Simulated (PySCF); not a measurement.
# NEVPT2(2,2)/LANL2DZ (core potential) run of InH3 (SMILES [InH3])

Aim: the energy change on altering one bond length of InH3 at NEVPT2(2,2)/LANL2DZ (core potential), from 2 runs. Input form: a Python script.

The results are computed with PySCF 2.14.0.

7 further runs of the same task are left out: 7 set aside as unsound or not needed.

## 1. The system as given

The species is InH3 (4 atoms), meant as a singlet with charge 0. As SMILES, `[InH3]`. Geometry: relaxed at PBE0-D4/def2-TZVP.

Bond lengths: In1–H2 1.724 Å, In1–H3 1.724 Å, In1–H4 1.724 Å. Angles: H2–In1–H3 120.0°, H2–In1–H4 120.0°, H3–In1–H4 120.0°.

## 2. The energy at NEVPT2(2,2)/LANL2DZ (core potential)

File calc.py:

```python
import numpy
from pyscf import gto, scf, mp, mcscf, mrpt

system = gto.Mole()
system.atom = 'In 0.013900 -0.015100 -0.005100; H 0.415500 1.516000 0.678200; H -1.095600 -0.107300 -1.321400; H 0.721800 -1.454000 0.628000'
system.verbose = 4
system.basis = 'lanl2dz'
system.ecp = {'In': 'lanl2dz'}
system.max_memory = 1860
system.build()

hf = system.RHF()
hf.conv_tol = 1e-10
hf.kernel()
if not hf.converged:
    hf = hf.newton().run(hf.mo_coeff, hf.mo_occ)

pt = mp.MP2(scf.addons.convert_to_uhf(hf)).run()
noons, natorbs = mcscf.addons.make_natural_orbitals(pt)
print('natural occupations', numpy.round(noons[:40], 4))
cas = mcscf.CASSCF(hf, 2, 2)
cas.fix_spin_(ss=0.0)
cas.natorb = True
cas.kernel(natorbs)
e_pt2 = mrpt.NEVPT(cas).kernel()
etot = cas.e_tot + e_pt2
print(f'total energy: {etot:.8f} hartree')
```

Launch:

```bash
OMP_NUM_THREADS=1 python calc.py
```

The log of the run:

```text
PySCF version 2.14.0

[INPUT] num. atoms = 4
[INPUT] num. electrons = 6
[INPUT] charge = 0
[INPUT] spin (= nelec alpha-beta = 2S) = 0
[INPUT] symmetry False subgroup None
[INPUT] Mole.unit = angstrom
[INPUT] Symbol           X                Y                Z      unit          X                Y                Z       unit  Magmom
[INPUT]  1 In     0.013900000000  -0.015100000000  -0.005100000000 AA    0.026267193131  -0.028534864481  -0.009637603235 Bohr   0.0
[INPUT]  2 H      0.415500000000   1.516000000000   0.678200000000 AA    0.785181204757   2.864824804841   1.281612257680 Bohr   0.0
[INPUT]  3 H     -1.095600000000  -0.107300000000  -1.321400000000 AA   -2.070383942073  -0.202767613166  -2.497084101000 Bohr   0.0
[INPUT]  4 H      0.721800000000  -1.454000000000   0.628000000000 AA    1.364004316711  -2.747661785118   1.186748006227 Bohr   0.0

nuclear repulsion = 3.29409524791576
number of shells = 10
number of NR pGTOs = 24
number of NR cGTOs = 14
basis = lanl2dz
ecp = {'In': 'lanl2dz'}

******** <class 'pyscf.scf.hf.RHF'> ********
method = RHF
initial guess = minao
damping factor = 0
level_shift factor = 0
DIIS = <class 'pyscf.scf.diis.CDIIS'>
diis_start_cycle = 1
diis_space = 8
diis_damp = 0
SCF conv_tol = 1e-10
SCF conv_tol_grad = None
SCF max_cycles = 50
direct_scf = True
direct_scf_tol = 1e-13
Set gradient conv threshold to 1e-05
Initial guess from minao.
init E= 5.71297978373536
  HOMO = -0.239410696878076  LUMO = 0.0589455272292285  gap/eV = 8.11869
cycle= 1 E= -3.45487012204558  delta_E= -9.17  |g|= 0.308  |ddm|=  2.2
  HOMO = -0.416155825291653  LUMO = 0.00387976377157073  gap/eV = 11.42975
cycle= 2 E= -3.47698268246464  delta_E= -0.0221  |g|= 0.0266  |ddm|= 0.328
  HOMO = -0.410117143013294  LUMO = 0.0176778604819382  gap/eV = 11.64089
cycle= 3 E= -3.47750817038886  delta_E= -0.000525  |g|= 0.00442  |ddm|= 0.059
  HOMO = -0.408747329432839  LUMO = 0.0193610845086334  gap/eV = 11.64942
cycle= 4 E= -3.47752586487339  delta_E= -1.77e-05  |g|= 0.000438  |ddm|= 0.0127
  HOMO = -0.408822129581209  LUMO = 0.019273211939082  gap/eV = 11.64907
cycle= 5 E= -3.47752605254083  delta_E= -1.88e-07  |g|= 2.93e-05  |ddm|= 0.00134
  HOMO = -0.408838513737902  LUMO = 0.0192644228414367  gap/eV = 11.64927
cycle= 6 E= -3.47752605334024  delta_E= -7.99e-10  |g|= 2.11e-06  |ddm|= 8.35e-05
  HOMO = -0.408839031778136  LUMO = 0.0192642911170294  gap/eV = 11.64928
cycle= 7 E= -3.47752605334492  delta_E= -4.68e-12  |g|= 1.57e-07  |ddm|= 7.98e-06
  HOMO = -0.408839007840401  LUMO = 0.019264294410049  gap/eV = 11.64928
Extra cycle  E= -3.47752605334493  delta_E= -1.42e-14  |g|= 4.02e-08  |ddm|= 4.11e-07
converged SCF energy = -3.47752605334493

******** <class 'pyscf.mp.ump2.UMP2'> ********
nocc = (np.int64(3), np.int64(3)), nmo = (14, 14)
E(UMP2) = -3.51686499259754  E_corr = -0.0393389392526084
E(SCS-UMP2) = -3.52385166129607  E_corr = -0.04632560795114
E_corr(same-spin) = -0.00101667594460399
E_corr(oppo-spin) = -0.0383222633080044
natural occupations [1.9886e+00 1.9832e+00 1.9832e+00 1.7700e-02 9.4000e-03 9.4000e-03
 2.8000e-03 1.8000e-03 1.8000e-03 9.0000e-04 6.0000e-04 6.0000e-04
 0.0000e+00 0.0000e+00]

******** <class 'pyscf.mcscf.mc1step.CASSCF'> ********
CAS (1e+1e, 2o), ncore = 2, nvir = 10
max_cycle_macro = 50
max_cycle_micro = 4
conv_tol = 1e-07
conv_tol_grad = None
orbital rotation max_stepsize = 0.02
orbital rotation threshold for CI restart = 0.01
augmented hessian ah_max_cycle = 30
augmented hessian ah_conv_tol = 1e-12
augmented hessian ah_linear dependence = 1e-14
augmented hessian ah_level shift = 1e-08
augmented hessian ah_start_tol = 2.5
augmented hessian ah_start_cycle = 3
augmented hessian ah_grad_trust_region = 3
kf_trust_region = 3
kf_interval = 4
ci_response_space = 4
ci_grad_trust_region = 3
with_dep4 0
natorb = True
canonicalization = True
sorting_mo_energy = False
ao2mo_level = 2
internal_rotation = False
******** <class 'pyscf.fci.addons.SpinPenaltyFCISolver'> ********
max. cycles = 50
conv_tol = 1e-08
davidson only = True
linear dependence = 1e-12
level shift = 0.001
max iter space = 12
nroots = 1
pspace_size = 400
spin = None
CASCI E = -3.48161163772780  S^2 = 0.0000000
Set conv_tol_grad to 0.000316228
macro iter   1 ( 21 JK    4 micro), CASSCF E = -3.48500236176781  dE = -3.39072404e-03  S^2 = 0.0000000
               |grad[o]|=0.0151  |grad[c]|=0.00383  |ddm|=0.00913  |maxRot[o]|=0.207
macro iter   2 ( 21 JK    4 micro), CASSCF E = -3.48789444648792  dE = -2.89208472e-03  S^2 = 0.0000000
               |grad[o]|=0.015  |grad[c]|=0.00486  |ddm|=0.0034  |maxRot[o]|=0.159
macro iter   3 ( 21 JK    4 micro), CASSCF E = -3.49130564930409  dE = -3.41120282e-03  S^2 = 0.0000000
               |grad[o]|=0.0158  |grad[c]|=0.00286  |ddm|=0.00442  |maxRot[o]|= 0.18
macro iter   4 ( 21 JK    4 micro), CASSCF E = -3.49210870489958  dE = -8.03055595e-04  S^2 = 0.0000000
               |grad[o]|=0.0115  |grad[c]|=0.00528  |ddm|=0.00605  |maxRot[o]|=  0.1
macro iter   5 ( 20 JK    4 micro), CASSCF E = -3.49240808556201  dE = -2.99380662e-04  S^2 = 0.0000000
               |grad[o]|=0.00635  |grad[c]|=0.00555  |ddm|=0.000243  |maxRot[o]|=0.0214
macro iter   6 ( 20 JK    4 micro), CASSCF E = -3.49264337785437  dE = -2.35292292e-04  S^2 = 0.0000000
               |grad[o]|=0.00546  |grad[c]|=0.00579  |ddm|=0.000727  |maxRot[o]|= 0.02
macro iter   7 ( 21 JK    4 micro), CASSCF E = -3.49264413083320  dE = -7.52978834e-07  S^2 = 0.0000000
               |grad[o]|=0.0046  |grad[c]|=0.00395  |ddm|=0.000594  |maxRot[o]|=0.00117
macro iter   8 ( 11 JK    2 micro), CASSCF E = -3.49264415940006  dE = -2.85668555e-08  S^2 = 0.0000000
               |grad[o]|=0.00462  |grad[c]|=0.00109  |ddm|=4.09e-05  |maxRot[o]|=4.4e-05
macro iter   9 ( 14 JK    3 micro), CASSCF E = -3.49308046167325  dE = -4.36302273e-04  S^2 = 0.0000000
               |grad[o]|=0.00462  |grad[c]|=0.00223  |ddm|=0.000284  |maxRot[o]|=0.0591
macro iter  10 ( 11 JK    4 micro), CASSCF E = -3.49315267809806  dE = -7.22164248e-05  S^2 = 0.0000000
               |grad[o]|=0.00189  |grad[c]|=0.000645  |ddm|=0.000245  |maxRot[o]|=0.0269
macro iter  11 (  5 JK    2 micro), CASSCF E = -3.49315910351363  dE = -6.42541558e-06  S^2 = 0.0000000
               |grad[o]|=0.000568  |grad[c]|=6.72e-05  |ddm|=8.18e-05  |maxRot[o]|=0.0098
macro iter  12 (  3 JK    1 micro), CASSCF E = -3.49315917064061  dE = -6.71269795e-08  S^2 = 0.0000000
               |grad[o]|=5.94e-05  |grad[c]|=2e-05  |ddm|=1.33e-05  |maxRot[o]|=0.00113
1-step CASSCF converged in  12 macro (189 JK  40 micro) steps
CASSCF canonicalization
Natural occ [1.97148619 0.02851381]
Natural orbital (expansion on meta-Lowdin AOs) in CAS space
               #1        #2
0 In 5s         -0.24549   0.35672
0 In 6s         -0.11790   0.40936
0 In 5px        -0.12444   0.11098
0 In 5py        -0.47442   0.42311
0 In 5pz        -0.21172   0.18881
0 In 6px        -0.01494   0.04387
0 In 6py        -0.05698   0.16728
0 In 6pz        -0.02543   0.07464
1 H 1s          -0.78595  -0.55402
1 H 2s          -0.05081   0.33820
2 H 1s           0.08850  -0.07911
2 H 2s          -0.01359   0.06662
3 H 1s           0.08849  -0.07910
3 H 2s          -0.01359   0.06662
<CAS-nat-orb|mo-hf>  3      1       -0.44683650
<CAS-nat-orb|mo-hf>  3      2        0.42221674
<CAS-nat-orb|mo-hf>  3      3       -0.78860210
<CAS-nat-orb|mo-hf>  4      6        0.41646494
<CAS-nat-orb|mo-hf>  4      7        0.68302752
CASSCF energy = -3.49315917064061
CASCI E = -3.49315917064061  E(CI) = -1.38716243370684  S^2 = 0.0000000

******** <class 'pyscf.mrpt.nevpt2.NEVPT'> ********
NEVPT2 (1e+1e, 2o), ncore = 2, nvir = 10
root = 0
Natural occ [1.97148619 0.02851381]
Natural orbital (expansion on meta-Lowdin AOs) in CAS space
               #1        #2
0 In 5s         -0.24549   0.35672
0 In 6s         -0.11790   0.40936
0 In 5px        -0.12444   0.11098
0 In 5py        -0.47442   0.42311
0 In 5pz        -0.21172   0.18881
0 In 6px        -0.01494   0.04387
0 In 6py        -0.05698   0.16728
0 In 6pz        -0.02543   0.07464
1 H 1s          -0.78595  -0.55402
1 H 2s          -0.05081   0.33820
2 H 1s           0.08850  -0.07911
2 H 2s          -0.01359   0.06662
3 H 1s           0.08849  -0.07910
3 H 2s          -0.01359   0.06662
<CAS-nat-orb|mo-hf>  3      1       -0.44683650
<CAS-nat-orb|mo-hf>  3      2        0.42221674
<CAS-nat-orb|mo-hf>  3      3       -0.78860210
<CAS-nat-orb|mo-hf>  4      6        0.41646494
<CAS-nat-orb|mo-hf>  4      7        0.68302752
Sr    (-1)',   E = -0.00000000002560
Si    (+1)',   E = -0.00000000000163
Sijrs (0)  ,   E = -0.02076970055077
Sijr  (+1) ,   E = -0.00204951264454
Srsi  (-1) ,   E = -0.00266117948560
Srs   (-2) ,   E = -0.00120834551064
Sij   (+2) ,   E = -0.00015353438077
Sir   (0)' ,   E = -0.00051348833611
Nevpt2 Energy = -0.027355760935668
total energy: -3.52051493 hartree
```

Wall time 2.5 s (1 thread of Intel Xeon Platinum 8259CL at 2.50GHz (Skylake/Cascade Lake), shared host); peak memory 0.12 GiB.

## 3. The distorted shape at the same level

File calc.py:

```python
import numpy
from pyscf import gto, scf, mp, mcscf, mrpt

mol = gto.M(
    atom='In -0.552419 1.136018 -0.511579; H -0.150819 2.667118 0.171721; H -1.661919 1.043818 -1.827879; H 0.721800 -1.454000 0.628000',
    verbose=3,
    max_memory=1860,
    basis='lanl2dz',
    ecp={'In': 'lanl2dz'},
)

hf = scf.RHF(mol)
hf.conv_tol = 1e-10
hf.kernel()
if not hf.converged:
    hf = hf.newton().run(hf.mo_coeff, hf.mo_occ)

pt = mp.MP2(scf.addons.convert_to_uhf(hf)).run()
noons, natorbs = mcscf.addons.make_natural_orbitals(pt)
print('natural occupations', numpy.round(noons[:40], 4))
cas = mcscf.CASSCF(hf, 2, 2)
cas.fix_spin_(ss=0.0)
cas.natorb = True
cas.kernel(natorbs)
e_pt2 = mrpt.NEVPT(cas).kernel()
e_final = cas.e_tot + e_pt2
print('E(%s) = %.9f' % ('NEVPT2', e_final))
```

Launch:

```bash
OMP_NUM_THREADS=1 python calc.py
```

The log of the run:

```text
converged SCF energy = -3.35375202002963
E(UMP2) = -3.410168786102  E_corr = -0.0564167660723706
E(SCS-UMP2) = -3.42045778117925  E_corr = -0.0667057611496134
natural occupations [1.9861e+00 1.9806e+00 1.9216e+00 7.9200e-02 1.3500e-02 9.7000e-03
 3.4000e-03 1.9000e-03 1.7000e-03 1.1000e-03 6.0000e-04 6.0000e-04
 1.0000e-04 0.0000e+00]
CASSCF energy = -3.41098643377941
CASCI E = -3.41098643377941  E(CI) = -1.02526766736767  S^2 = 0.0000000
Sr    (-1)',   E = 0.00000000011179
Si    (+1)',   E = 0.00000000000002
Sijrs (0)  ,   E = -0.02041098071999
Sijr  (+1) ,   E = -0.00316082988217
Srsi  (-1) ,   E = -0.00330685551085
Srs   (-2) ,   E = -0.00024082694390
Sij   (+2) ,   E = -0.00018590186375
Sir   (0)' ,   E = -0.00079644826963
Nevpt2 Energy = -0.028101843078480
E(NEVPT2) = -3.439088277
```

Wall time 1.2 s (1 thread of Intel Xeon Platinum 8259CL at 2.50GHz (Skylake/Cascade Lake), shared host); peak memory 0.12 GiB.

## 4. Results

At NEVPT2(2,2)/LANL2DZ (core potential):

```
                                                          quantity        value
                                         first shape: total energy  -3.52051 Eh
                 first shape: dipole moment (Hartree–Fock density)       0.00 D
                  first shape: HOMO energy (Hartree–Fock orbitals)    -11.13 eV
                  first shape: LUMO energy (Hartree–Fock orbitals)      0.52 eV
                first shape: HOMO–LUMO gap (Hartree–Fock orbitals)     11.65 eV
                                     distorted shape: total energy  -3.43909 Eh
             distorted shape: dipole moment (Hartree–Fock density)       2.40 D
              distorted shape: HOMO energy (Hartree–Fock orbitals)     -7.99 eV
              distorted shape: LUMO energy (Hartree–Fock orbitals)      0.04 eV
            distorted shape: HOMO–LUMO gap (Hartree–Fock orbitals)      8.03 eV
energy change with the In1–H4 bond stretched from 1.724 to 3.103 Å     2.216 eV
```

**Reading.** With the In1–H4 bond stretched from 1.724 to 3.103 Å the energy rises by 2.22 eV (214 kJ/mol). The first shape isn't relaxed at this level, so the change isn't measured from a minimum. Mulliken charges (first shape) of the mean-field density run from -0.21 on H2 to +0.64 on In1. Mulliken charges (distorted shape) of the mean-field density run from -0.18 on H4 to +0.51 on In1.
